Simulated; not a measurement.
# TaSb4Au: one candidate of a structure search, part 2 of 4

The task: take a trial cell of TaSb4Au to zero force and stress.

DFT PBE, scalar-relativistic, plane waves, PAW. Earlier steps stand in the parts before.

## 3. Coarse relaxation

Input file input.yaml:

```yaml
crystal:
  lattice:
    - [5.85721517, 0.0, 0.0]
    - [-2.92860759, 5.07249714, 0.0]
    - [0.0, 0.0, 8.10820735]
  atoms:
    - { symbol: Ta, position: [0.0, 0.0, 0.0] }
    - { symbol: Sb, position: [0.33333333, 0.66666667, 0.5] }
    - { symbol: Sb, position: [0.66666667, 0.33333333, 0.5] }
    - { symbol: Sb, position: [0.0, 0.0, 0.7590103] }
    - { symbol: Sb, position: [0.0, 0.0, 0.2409897] }
    - { symbol: Au, position: [0.0, 0.0, 0.5] }
basis:
  ecutwfc: 420
kpoints:
  mp_grid: { grid: [3, 3, 2] }
hamiltonian:
  xc: pbe
scf:
  occupations: { method: gaussian, width: 0.1 }
  lower_state_search: "off"
output:
  forces: true
  stress: true
  eigenvalues: true
relax:
  adjacent_minimum: "off"
  f_tol: 0.04
  max_steps: 70
  cell: { stress_tol: 0.4 }
```

Started as:

```console
$ dft run input.yaml --threads 1 --pin off --max-ram 2560MiB --backend cpu --events-out ev --progress --plain --runs-dir out
```

Standard output:

```text
Warning: RAYON_NUM_THREADS=1 ignored (pool sized by the plan → 1); use --threads N
Engine: dft, aarch64-unknown-linux-gnu
Pseudopotentials: kind: paw
Pseudopotential: Ta, paw, valence charge 13, recommended cutoff 420 eV (normal), Ta.paw
Pseudopotential: Sb, paw, valence charge 15, recommended cutoff 420 eV (normal), Sb.paw
Pseudopotential: Au, paw, valence charge 19, recommended cutoff 420 eV (normal), Au.paw
Functional definition: PBE
  parameter kappa = 0.804
  parameter beta = 0.06672455060314922
  exchange = pbe_x(kappa = kappa, mu = beta*pi^2/3)
  correlation = pbe_c(beta = beta)
Crystal: 6 atoms, lattice volume = 240.901 Å³
Basis set: ecut = 420 eV, 4707 PW (Γ), exchange–correlation on 80×80×120 points (8 copies of the dense FFT grid, shifted against one another)
Bands: 56, of which v1, the nominal top of the filled ones, is band 46 counted from 1 (45 counted from 0)
Symmetry: 24 space group operations
Space group: P6/mmm (ITA 191), of the structure as read, at distance tolerance 6.2e-5 Å
k-points: 6 of 18
Non-local potential: Ta, projectors of the file, l = 0: 3, l = 1: 2, l = 2: 2, l = 3: 1
Non-local potential: Sb, projectors of the file, l = 0: 2, l = 1: 2, l = 2: 2, l = 3: 2
Non-local potential: Au, projectors of the file, l = 0: 3, l = 1: 2, l = 2: 2, l = 3: 1
PAW form: soft (Blöchl's): semilocal exchange-correlation on the pseudo side does not see the compensation charge
PAW one-centre angular grid: Ta, 590 points (default); XC on 64 Gauss nodes
PAW one-centre angular grid: Sb, 590 points (default); XC on 64 Gauss nodes
PAW one-centre angular grid: Au, 590 points (default); XC on 64 Gauss nodes
Initial density: superposition of atomic densities (neutral atoms: chi_scale 0, normalization atom), corrected by the library's trained network
Initial wavefunctions: pseudopotential atomic-orbital guess
Functional: x = pbe(κ = 0.804, μ = 0.2195149727645171), c = pbe(β = 0.06672455060314922)
SCF iter   1: F=—  HF=-48993.739793 eV  |F-HF|=—  |Δ(HF+E_count)|=         —  Δρ=1.91e-2  dr2=5.03e0  ethr=1.77e-3  ⟨swp⟩=9.3  Hψ=1538  notcnv=0
preconditioner: auto → LDOS  [metal: Δε(μ)=0.018 eV  Ē_g=7.092 eV  σ=0.100 eV  W_gap=0.10  n_scr=52 (ndim 8)  ℏωp=14.4 eV  f_vac=0.245  D(μ)=17.00/eV (n_scr^D=182)  β→1.0]
SCF iter   2: F=—  HF=-48993.382810 eV  |F-HF|=—  |Δ(HF+E_count)|=   3.57e-1  Δρ=7.61e-3  dr2=1.98e-1  ethr=1.77e-3  ⟨swp⟩=2.8  Hψ=451  notcnv=0  defer=20
SCF iter   3: F=—  HF=-48993.379408 eV  |F-HF|=—  |Δ(HF+E_count)|=   3.40e-3  Δρ=2.91e-3  dr2=1.00e-1  ethr=2.15e-4  ⟨swp⟩=2.0  Hψ=443  notcnv=0  defer=20
SCF iter   4: F=—  HF=-48993.372843 eV  |F-HF|=—  |Δ(HF+E_count)|=   6.56e-3  Δρ=1.64e-3  dr2=1.70e-2  ethr=1.09e-4  ⟨swp⟩=1.3  Hψ=355  notcnv=0  defer=20
SCF iter   5: F=—  HF=-48993.370617 eV  |F-HF|=—  |Δ(HF+E_count)|=   2.23e-3  Δρ=4.84e-4  dr2=2.02e-3  ethr=1.85e-5  ⟨swp⟩=2.0  Hψ=394  notcnv=0  defer=20
SCF iter   6: F=—  HF=-48993.370416 eV  |F-HF|=—  |Δ(HF+E_count)|=   2.01e-4  Δρ=2.67e-4  dr2=3.03e-4  ethr=2.20e-6  ⟨swp⟩=2.2  Hψ=393  notcnv=0  defer=20
SCF iter   7: F=—  HF=-48993.370424 eV  |F-HF|=—  |Δ(HF+E_count)|=   7.90e-6  Δρ=1.23e-4  dr2=6.32e-5  ethr=3.30e-7  ⟨swp⟩=2.0  Hψ=554  notcnv=0  defer=20
SCF iter   8: F=—  HF=-48993.370498 eV  |F-HF|=—  |Δ(HF+E_count)|=   7.41e-5  Δρ=5.84e-5  dr2=2.36e-5  ethr=6.87e-8  ⟨swp⟩=2.3  Hψ=571  notcnv=0  defer=20
SCF iter   9: F=—  HF=-48993.370494 eV  |F-HF|=—  |Δ(HF+E_count)|=   3.48e-6  Δρ=2.45e-5  dr2=3.48e-6  ethr=2.56e-8  ⟨swp⟩=1.8  Hψ=330  notcnv=0  defer=20
SCF iter  10: F=—  HF=-48993.370494 eV  |F-HF|=—  |Δ(HF+E_count)|=   8.28e-8  Δρ=6.27e-6  dr2=1.09e-7  ethr=3.78e-9  ⟨swp⟩=2.0  Hψ=399  notcnv=0  defer=20
SCF iter  11: F=-48993.370494 eV  HF=-48993.370494 eV  |F-HF|=4.87e-10  |Δ(HF+E_count)|=   2.33e-8  Δρ=2.47e-6  dr2=1.63e-8  ethr=1.09e-10  ⟨swp⟩=12.8  Hψ=1584  notcnv=0
SCF 1 converged in 11 iterations: F = -48993.370494 eV  dr2 = 1.63e-8
relax step   1: F+E_penalty+E_count = -48993.37049427 eV  Δ(F+E_penalty+E_count) = +0.000e0 eV  max|allowed force component| = 1.383e1 eV/Å  Δτ_max = 0.0000 Å  P = +36.893 GPa  Ω = 240.901 Å³  (11 SCF iters, dr2 threshold 1.00e-7 eV, accepted)
Crystal: 6 atoms, lattice volume = 252.236 Å³
Basis set: ecut = 420 eV, 4865 PW (Γ), exchange–correlation on 80×80×120 points (8 copies of the dense FFT grid, shifted against one another)
Initial density: handed on by an earlier stage of this run
Initial wavefunctions: those handed on with the density
SCF iter   1: F=—  HF=-49001.805551 eV  |F-HF|=—  |Δ(HF+E_count)|=         —  Δρ=3.27e-2  dr2=1.38e1  ethr=3.10e-3  ⟨swp⟩=10.7  Hψ=1462  notcnv=0
preconditioner: auto → LDOS  [metal: Δε(μ)=0.104 eV  Ē_g=6.959 eV  σ=0.100 eV  W_gap=0.46  n_scr=54 (ndim 8)  ℏωp=14.0 eV  f_vac=0.248  D(μ)=4.12/eV (n_scr^D=22)  β→1.0]
SCF iter   2: F=—  HF=-49002.644165 eV  |F-HF|=—  |Δ(HF+E_count)|=   8.39e-1  Δρ=6.62e-2  dr2=6.59e1  ethr=3.10e-3  ⟨swp⟩=3.7  Hψ=751  notcnv=0  defer=16  recentre
SCF iter   3: F=—  HF=-49001.181125 eV  |F-HF|=—  |Δ(HF+E_count)|=    1.46e0  Δρ=1.60e-2  dr2=3.54e0  ethr=3.10e-3  ⟨swp⟩=3.3  Hψ=687  notcnv=0  defer=4
SCF iter   4: F=—  HF=-49001.017056 eV  |F-HF|=—  |Δ(HF+E_count)|=   1.64e-1  Δρ=5.44e-3  dr2=1.12e-1  ethr=3.10e-3  ⟨swp⟩=1.8  Hψ=405  notcnv=0  defer=12
SCF iter   5: F=—  HF=-49000.996112 eV  |F-HF|=—  |Δ(HF+E_count)|=   2.09e-2  Δρ=2.57e-3  dr2=3.58e-2  ethr=1.22e-4  ⟨swp⟩=1.8  Hψ=349  notcnv=0  defer=15
SCF iter   6: F=—  HF=-49000.989862 eV  |F-HF|=—  |Δ(HF+E_count)|=   6.25e-3  Δρ=1.37e-3  dr2=4.42e-3  ethr=3.90e-5  ⟨swp⟩=2.2  Hψ=587  notcnv=0  defer=15
SCF iter   7: F=—  HF=-49000.989769 eV  |F-HF|=—  |Δ(HF+E_count)|=   9.27e-5  Δρ=5.34e-4  dr2=5.74e-4  ethr=4.80e-6  ⟨swp⟩=2.0  Hψ=545  notcnv=0  defer=15
SCF iter   8: F=—  HF=-49000.989790 eV  |F-HF|=—  |Δ(HF+E_count)|=   2.05e-5  Δρ=2.06e-4  dr2=1.02e-4  ethr=6.24e-7  ⟨swp⟩=2.0  Hψ=563  notcnv=0  defer=18
SCF iter   9: F=—  HF=-49000.989786 eV  |F-HF|=—  |Δ(HF+E_count)|=   3.57e-6  Δρ=5.50e-5  dr2=1.33e-5  ethr=1.11e-7  ⟨swp⟩=2.0  Hψ=588  notcnv=0  defer=18
SCF iter  10: F=—  HF=-49000.989785 eV  |F-HF|=—  |Δ(HF+E_count)|=   1.04e-6  Δρ=2.12e-5  dr2=2.05e-6  ethr=1.44e-8  ⟨swp⟩=2.0  Hψ=564  notcnv=0  defer=18
SCF iter  11: F=-49000.989785 eV  HF=-49000.989785 eV  |F-HF|=4.89e-8  |Δ(HF+E_count)|=   3.57e-7  Δρ=5.65e-6  dr2=1.21e-7  ethr=6.52e-10  ⟨swp⟩=12.2  Hψ=1590  notcnv=0
SCF 2 converged in 11 iterations: F = -49000.989785 eV  dr2 = 1.21e-7
relax step   2: F+E_penalty+E_count = -49000.98978456 eV  Δ(F+E_penalty+E_count) = -7.619e0 eV  max|allowed force component| = 3.097e0 eV/Å  Δτ_max = 0.1089 Å  P = +22.626 GPa  Ω = 252.236 Å³  energy of the carried Pulay correction = -4.039e-3 eV  (11 SCF iters, dr2 threshold 6.00e-7 eV, accepted)
Crystal: 6 atoms, lattice volume = 263.062 Å³
Basis set: ecut = 420 eV, 5141 PW (Γ), exchange–correlation on 80×80×120 points (8 copies of the dense FFT grid, shifted against one another)
iter 1 solved again at ethr=9.00e-4 eV; its pass at ethr=3.10e-3 eV (dr2=8.28e-1 eV) is discarded
SCF iter   1: F=—  HF=-49005.136496 eV  |F-HF|=—  |Δ(HF+E_count)|=         —  Δρ=8.20e-3  dr2=8.28e-1  ethr=9.00e-4  ⟨swp⟩=1.2  Hψ=1753  notcnv=0
preconditioner: auto → LDOS  [metal: Δε(μ)=0.049 eV  Ē_g=6.451 eV  σ=0.100 eV  W_gap=0.27  n_scr=54 (ndim 8)  ℏωp=13.7 eV  f_vac=0.250  D(μ)=15.38/eV (n_scr^D=134)  β→1.0]
SCF iter   2: F=—  HF=-49005.088285 eV  |F-HF|=—  |Δ(HF+E_count)|=   4.82e-2  Δρ=3.60e-3  dr2=3.96e-2  ethr=9.00e-4  ⟨swp⟩=2.3  Hψ=432  notcnv=0
SCF iter   3: F=—  HF=-49005.087750 eV  |F-HF|=—  |Δ(HF+E_count)|=   5.35e-4  Δρ=2.30e-3  dr2=5.32e-2  ethr=4.31e-5  ⟨swp⟩=2.0  Hψ=659  notcnv=0  defer=5
SCF iter   4: F=—  HF=-49005.082178 eV  |F-HF|=—  |Δ(HF+E_count)|=   5.57e-3  Δρ=7.54e-4  dr2=2.63e-3  ethr=4.31e-5  ⟨swp⟩=2.2  Hψ=537  notcnv=0  defer=5
SCF iter   5: F=—  HF=-49005.081754 eV  |F-HF|=—  |Δ(HF+E_count)|=   4.24e-4  Δρ=2.37e-4  dr2=2.90e-4  ethr=2.85e-6  ⟨swp⟩=2.0  Hψ=540  notcnv=0  defer=5
SCF iter   6: F=—  HF=-49005.081704 eV  |F-HF|=—  |Δ(HF+E_count)|=   5.04e-5  Δρ=1.21e-4  dr2=5.85e-5  ethr=3.15e-7  ⟨swp⟩=2.0  Hψ=426  notcnv=0  defer=5
SCF iter   7: F=—  HF=-49005.081699 eV  |F-HF|=—  |Δ(HF+E_count)|=   4.81e-6  Δρ=5.21e-5  dr2=1.64e-5  ethr=6.35e-8  ⟨swp⟩=2.0  Hψ=427  notcnv=0  defer=5
SCF iter   8: F=—  HF=-49005.081698 eV  |F-HF|=—  |Δ(HF+E_count)|=   1.07e-6  Δρ=1.56e-5  dr2=1.51e-6  ethr=1.78e-8  ⟨swp⟩=1.8  Hψ=355  notcnv=0  defer=5
SCF iter   9: F=-49005.081698 eV  HF=-49005.081698 eV  |F-HF|=3.54e-8  |Δ(HF+E_count)|=   2.78e-8  Δρ=4.27e-6  dr2=8.30e-8  ethr=6.52e-10  ⟨swp⟩=10.8  Hψ=1422  notcnv=0
SCF 3 converged in 9 iterations: F = -49005.081698 eV  dr2 = 8.30e-8
relax step   3: F+E_penalty+E_count = -49005.08169804 eV  Δ(F+E_penalty+E_count) = -4.092e0 eV  max|allowed force component| = 3.409e0 eV/Å  Δτ_max = 0.0593 Å  P = +13.719 GPa  Ω = 263.062 Å³  energy of the carried Pulay correction = -7.728e-3 eV  (9 SCF iters, dr2 threshold 6.00e-7 eV, accepted)
[... from here on, the SCF cycles and remarks between the steps are left out ...]
relax step   4: F+E_penalty+E_count = -49007.86716466 eV  Δ(F+E_penalty+E_count) = -2.785e0 eV  max|allowed force component| = 2.150e0 eV/Å  Δτ_max = 0.0129 Å  P = +7.794 GPa  Ω = 271.297 Å³  energy of the carried Pulay correction = -1.043e-2 eV  (9 SCF iters, dr2 threshold 6.00e-7 eV, accepted)
relax step   5: F+E_penalty+E_count = -49009.45343324 eV  Δ(F+E_penalty+E_count) = -1.586e0 eV  max|allowed force component| = 5.192e-1 eV/Å  Δτ_max = 0.0203 Å  P = +2.974 GPa  Ω = 276.614 Å³  energy of the carried Pulay correction = -1.213e-2 eV  (9 SCF iters, dr2 threshold 6.00e-7 eV, accepted)
relax step   6: F+E_penalty+E_count = -49010.10014324 eV  Δ(F+E_penalty+E_count) = -6.467e-1 eV  max|allowed force component| = 3.149e-1 eV/Å  Δτ_max = 0.0101 Å  P = +0.136 GPa  Ω = 271.706 Å³  energy of the carried Pulay correction = -1.056e-2 eV  (10 SCF iters, dr2 threshold 6.00e-7 eV, accepted)
relax step   7: F+E_penalty+E_count = -49010.23122637 eV  Δ(F+E_penalty+E_count) = -1.311e-1 eV  max|allowed force component| = 5.521e-1 eV/Å  Δτ_max = 0.0017 Å  P = -0.510 GPa  Ω = 263.113 Å³  energy of the carried Pulay correction = -7.745e-3 eV  (9 SCF iters, dr2 threshold 6.00e-7 eV, accepted)
relax step   8: F+E_penalty+E_count = -49010.26764834 eV  Δ(F+E_penalty+E_count) = -3.642e-2 eV  max|allowed force component| = 4.613e-1 eV/Å  Δτ_max = 0.0105 Å  P = -0.418 GPa  Ω = 256.408 Å³  energy of the carried Pulay correction = -5.480e-3 eV  (9 SCF iters, dr2 threshold 6.00e-7 eV, accepted)
relax step   9: F+E_penalty+E_count = -49010.28298341 eV  Δ(F+E_penalty+E_count) = -1.534e-2 eV  max|allowed force component| = 1.463e-1 eV/Å  Δτ_max = 0.0253 Å  P = +0.023 GPa  Ω = 252.285 Å³  energy of the carried Pulay correction = -4.057e-3 eV  (9 SCF iters, dr2 threshold 6.00e-7 eV, accepted)
relax step  10: F+E_penalty+E_count = -49010.28400389 eV  Δ(F+E_penalty+E_count) = -1.020e-3 eV  max|allowed force component| = 9.106e-4 eV/Å  Δτ_max = 0.0052 Å  P = +0.009 GPa  Ω = 252.217 Å³  energy of the carried Pulay correction = -4.033e-3 eV  (6 SCF iters, dr2 threshold 6.00e-7 eV, accepted)
relax step  11: F+E_penalty+E_count = -49010.53822229 eV  Δ(F+E_penalty+E_count) = -2.542e-1 eV  max|allowed force component| = 5.533e-3 eV/Å  Δτ_max = 0.0000 Å  P = +1.357 GPa  Ω = 252.217 Å³  stress off target by 3.88e0 GPa  SCF on the basis re-selected at this cell (its energy is not comparable with the rows above)  (9 SCF iters)
relax step  12: F+E_penalty+E_count = -49010.61178190 eV  Δ(F+E_penalty+E_count) = -7.356e-2 eV  max|allowed force component| = 9.923e-3 eV/Å  Δτ_max = 0.0150 Å  P = +0.337 GPa  Ω = 254.020 Å³  energy of the carried Pulay correction = -3.368e-4 eV  (8 SCF iters, dr2 threshold 6.00e-7 eV, accepted)
relax step  13: F+E_penalty+E_count = -49010.62083882 eV  Δ(F+E_penalty+E_count) = -9.057e-3 eV  max|allowed force component| = 3.654e-2 eV/Å  Δτ_max = 0.0074 Å  P = +0.140 GPa  Ω = 253.043 Å³  energy of the carried Pulay correction = -2.057e-4 eV  (8 SCF iters, dr2 threshold 6.00e-7 eV, accepted)
iter 1 solved again at ethr=5.53e-7 eV; its pass at ethr=3.10e-3 eV (dr2=5.09e-4 eV) is discarded
SCF iter   1: F=—  HF=-49010.619938 eV  |F-HF|=—  |Δ(HF+E_count)|=         —  Δρ=9.39e-5  dr2=9.21e-7  ethr=5.53e-7  ⟨swp⟩=3.5  Hψ=2086  notcnv=0
eigensolver tolerance schedule: the retry pair's looser diagonalisation over-reported the residual by 551.29 of it (diagonalisation noise at 0.11 of the residual, at the tolerance the schedule requests for it); recorded, not acted on — ethr = c·dr2/N_el stays at c = 1.0e-1
preconditioner: auto → LDOS  [metal: Δε(μ)=0.021 eV  Ē_g=5.899 eV  σ=0.100 eV  W_gap=0.12  n_scr=48 (ndim 8)  ℏωp=14.0 eV  f_vac=0.207  D(μ)=14.11/eV (n_scr^D=136)  β→1.0]
SCF iter   2: F=—  HF=-49010.620906 eV  |F-HF|=—  |Δ(HF+E_count)|=   9.68e-4  Δρ=7.53e-6  dr2=1.52e-7  ethr=1.00e-9  ⟨swp⟩=2.5  Hψ=656  notcnv=0
SCF iter   3: F=—  HF=-49010.620906 eV  |F-HF|=—  |Δ(HF+E_count)|=   7.85e-8  Δρ=2.90e-6  dr2=2.10e-8  ethr=1.65e-10  ⟨swp⟩=2.5  Hψ=612  notcnv=0
SCF iter   4: F=—  HF=-49010.620906 eV  |F-HF|=—  |Δ(HF+E_count)|=   7.35e-8  Δρ=9.06e-7  dr2=4.71e-9  ethr=4.17e-12  ⟨swp⟩=7.2  Hψ=1459  notcnv=0
SCF iter   5: F=-49010.620906 eV  HF=-49010.620906 eV  |F-HF|=8.95e-10  |Δ(HF+E_count)|=   1.03e-9  Δρ=4.78e-7  dr2=1.11e-9  ethr=4.17e-12  ⟨swp⟩=4.0  Hψ=1017  notcnv=0
SCF 14 converged in 5 iterations: F = -49010.620906 eV  dr2 = 1.11e-9
relax step  14: F+E_penalty+E_count = -49010.62090640 eV  Δ(F+E_penalty+E_count) = -6.759e-5 eV  max|allowed force component| = 3.628e-2 eV/Å  Δτ_max = 0.0000 Å  P = +0.138 GPa  Ω = 253.043 Å³  stress off target by 2.77e-1 GPa  SCF on the basis re-selected at this cell (its energy is not comparable with the rows above)  (5 SCF iters)
basis re-selected at this cell: Δ(F+E_penalty+E_count) = -6.759e-5 eV, ΔP = -0.002 GPa vs the last step (what re-selecting the basis moved, of the pressure what is left beyond the Pulay correction that the steps carried, after the strain that the cell walked since its last selection, with what the two solves' SCF thresholds leave and, on support functions, any second-order correction that the steps lacked; it is no measure of the basis error at this ecutwfc). This SCF's stress stands 2.77e-1 GPa from its target on what of the cell is left free (relax.cell.stress_tol is 4.00e-1 GPa) and its largest allowed force component is 3.63e-2 eV/Å (relax.f_tol is 4.00e-2 eV/Å): within both
SCF converged after 5 iterations
Free energy (F): -49010.620906 eV
Harris-Foulkes:  -49010.620906 eV  (|F-HF|=8.95e-10)
Internal energy: -49010.550358 eV  (E = F + TS)
E sigma→0 (E₀):  -49010.585632 eV
Entropy (-TS):   -0.070549 eV (-11.758 meV/atom)
Fermi energy:    5.666843 eV
--- Per-component energies (eV) ---
  E_band       = -1692.676769
  E_kinetic    = 1788.725793
  E_local      = -16547.137804  (includes V_loc(G=0)·N_el)
  E_nonlocal   = 1535.476293
  E_hartree    = 7415.570977
  E_xc         = -991.456076
  E_vxc        = -852.226690  (∫ρ·V_xc dr)
  E_paw        = -36402.480951  (= ΣΔE_a)
  E_vpaw       = -2448.659023  (= ΣTr[D̂ρ^β])
  E_aug_tail   = 0.001574  (compensation charges beyond the density's cutoff)
  E_ewald      = -5809.250164
  E_smearing   = -0.070549  (= −TS)
  E_closure    = -0.000000  (closes the sum)
  Σ components = -49010.620906   (vs F -49010.620906, Δ=0.00e0)
--- Forces (eV/Å), atoms counted from 1 ---
  atom   1  Ta    -0.00000000     0.00000000     0.00000000
  atom   2  Sb     0.00000000    -0.00000000    -0.00000000
  atom   3  Sb    -0.00000000     0.00000000     0.00000000
  atom   4  Sb    -0.00000000     0.00000000     0.03628235
  atom   5  Sb     0.00000000    -0.00000000    -0.03628235
  atom   6  Au     0.00000000    -0.00000000     0.00000000
  max |Σ_I F_I| component: 1.85e-17 eV/Å
--- Stress (GPa, compression-positive) ---
        0.068669       0.000000      -0.000000
        0.000000       0.068669       0.000000
       -0.000000       0.000000       0.276758
  P = ⅓ Tr σ = 0.1380 GPa (1.380 kbar)
--- Band table (eV; the first three rows and the last of 6) ---
  k-point 0: bands = ["-100.3373", "-63.2777", "-51.8065", "-51.7733", "-51.7733", "-29.9671", "-29.9671", "-29.2848", "-23.6419", "-23.6419", "-23.5847", "-23.5775", "-23.5775", "-23.5699", "-23.5699", "-23.5292", "-23.5292", "-23.5003", "-22.8641", "-22.8641", "-22.8640", "-22.8640", "-22.8293", "-22.7883", "-22.7883", "-22.7856", "-22.7856", "-22.7830", "-5.9101", "-3.4196", "-2.8844", "-0.8253", "-0.0015", "-0.0015", "0.2376", "0.9593", "0.9593", "2.8575", "3.3569", "4.2984", "4.2984", "4.4671", "4.4671", "4.6781", "4.7004", "4.7004", "5.5487", "5.8824", "5.8824", "6.5918", "6.5918", "6.6229", "7.0472", "7.8842", "7.8842", "10.5503"]
  k-point 1: bands = ["-100.3373", "-63.2777", "-51.8065", "-51.7733", "-51.7733", "-29.9671", "-29.9671", "-29.2848", "-23.6419", "-23.6419", "-23.5847", "-23.5775", "-23.5775", "-23.5699", "-23.5699", "-23.5292", "-23.5292", "-23.5004", "-22.8641", "-22.8641", "-22.8641", "-22.8641", "-22.8235", "-22.7889", "-22.7880", "-22.7880", "-22.7860", "-22.7860", "-5.9039", "-3.3357", "-3.0719", "-0.8253", "-0.0015", "-0.0015", "0.9531", "0.9629", "0.9629", "1.8093", "3.9041", "4.0500", "4.0500", "4.2725", "4.4674", "4.4674", "5.0503", "5.3240", "5.3240", "5.8812", "5.8812", "5.9373", "5.9373", "7.0464", "8.2861", "8.2861", "8.4433", "10.0758"]
  k-point 2: bands = ["-100.3373", "-63.2777", "-51.8065", "-51.7733", "-51.7733", "-29.9674", "-29.9672", "-29.2848", "-23.6667", "-23.6600", "-23.6034", "-23.5723", "-23.5629", "-23.5521", "-23.5363", "-23.5338", "-23.5269", "-23.5071", "-22.8641", "-22.8640", "-22.8639", "-22.8639", "-22.8293", "-22.7884", "-22.7883", "-22.7857", "-22.7857", "-22.7830", "-5.1430", "-3.4981", "-2.8444", "-2.7552", "0.2736", "0.4535", "0.7244", "0.8598", "0.9418", "1.9113", "2.0571", "3.4761", "4.1821", "4.5972", "4.6512", "4.9591", "5.3680", "5.5722", "5.6549", "5.8616", "5.9821", "6.1183", "6.6854", "7.6753", "8.0776", "8.3223", "9.0158", "9.7119"]
  k-point 5: bands = ["-100.3373", "-63.2777", "-51.8065", "-51.7733", "-51.7733", "-29.9673", "-29.9673", "-29.2848", "-23.6895", "-23.6324", "-23.6324", "-23.5745", "-23.5497", "-23.5497", "-23.5293", "-23.5246", "-23.5195", "-23.5195", "-22.8640", "-22.8640", "-22.8639", "-22.8639", "-22.8234", "-22.7888", "-22.7880", "-22.7880", "-22.7861", "-22.7861", "-3.9757", "-3.9757", "-3.3482", "-3.1678", "-0.4869", "0.7832", "0.7832", "1.0107", "1.0107", "1.0888", "2.5664", "4.1349", "4.1349", "4.2214", "4.2214", "5.7659", "5.7991", "5.8105", "5.8105", "5.8892", "5.8892", "6.2888", "6.2888", "7.4816", "7.4816", "9.0442", "9.3907", "9.3907"]
--- Relaxed structure (12 steps of the walk, 12 accepted, 2 SCFs on fresh bases) ---
  F+E_penalty+E_count = -49010.62090640 eV   max|allowed force component| = 3.628e-2 eV/Å   (the final SCF, on the basis selected at the relaxed cell)
  cell:  # Å, volume = 253.0426 Å³
    - [5.265978149594107, 2.595357727913359e-9, -2.7556833178987014e-32]
    - [-2.6329890770446998, 4.560470852024589, 1.8567918461345872e-32]
    - [-3.480097909651229e-32, 7.655849405358793e-33, 10.536705794998614]
  atoms:
    - { symbol: Ta, position: [1.6159017914109735e-33, 3.098254924193405e-34, -1.5813296914845785e-81] }
    - { symbol: Sb, position: [0.33333333333333337, 0.6666666666666666, 0.5] }
    - { symbol: Sb, position: [0.6666666666666666, 0.3333333333333333, 0.5] }
    - { symbol: Sb, position: [1.4231747177475367e-33, -1.1963902100493241e-35, 0.7543179288386254] }
    - { symbol: Sb, position: [5.955931930016683e-34, 1.009960906541772e-33, 0.24568207116137483] }
    - { symbol: Au, position: [-1.1338154982986465e-33, 4.610551388100912e-34, 0.5] }
```

It took 81 s on 1 thread of Arm Neoverse V2, shared host; peak memory 0.52 GiB.

The steps of the relaxation:

| step | energy from step 1 (eV/cell) | largest force component (eV/Å) | pressure (GPa) | volume (Å³) |
| --- | --- | --- | --- | --- |
| 1 | 0.0000 | 13.8325 | 36.89 | 240.90 |
| 2 | -7.6193 | 3.0974 | 22.63 | 252.24 |
| 3 | -11.7112 | 3.4090 | 13.72 | 263.06 |
| 4 | -14.4967 | 2.1499 | 7.79 | 271.30 |
| 5 | -16.0829 | 0.5192 | 2.97 | 276.61 |
| 6 | -16.7296 | 0.3149 | 0.14 | 271.71 |
| 7 | -16.8607 | 0.5521 | -0.51 | 263.11 |
| 8 | -16.8972 | 0.4613 | -0.42 | 256.41 |
| 9 | -16.9125 | 0.1463 | 0.02 | 252.29 |
| 10 | -16.9135 | 0.0009 | 0.01 | 252.22 |
| 11 | -17.1677 | 0.0055 | 1.36 | 252.22 |
| 12 | -17.2413 | 0.0099 | 0.34 | 254.02 |
| 13 | -17.2503 | 0.0365 | 0.14 | 253.04 |
| 14 | -17.2504 | 0.0363 | 0.14 | 253.04 |

Step 1 is the start. Steps 11, 14 each repeat the geometry before them on a plane-wave basis chosen anew, so the energy can jump there without any move.

|  | before | after | change |
| --- | --- | --- | --- |
| a (Å) | 5.857 | 5.266 | -10.1 % |
| b (Å) | 5.857 | 5.266 | -10.1 % |
| c (Å) | 8.108 | 10.537 | +30.0 % |
| volume (Å³/atom) | 40.15 | 42.17 | +5.0 % |
| shortest distance (Å) | 1.954 | 2.589 | +32.5 % |
| space group (0.01 Å) | P6/mmm | P6/mmm | same |

The run keeps the 24 symmetry operations of the start, so it could not have lowered the symmetry.

(Part 2 of 4 ends here.)
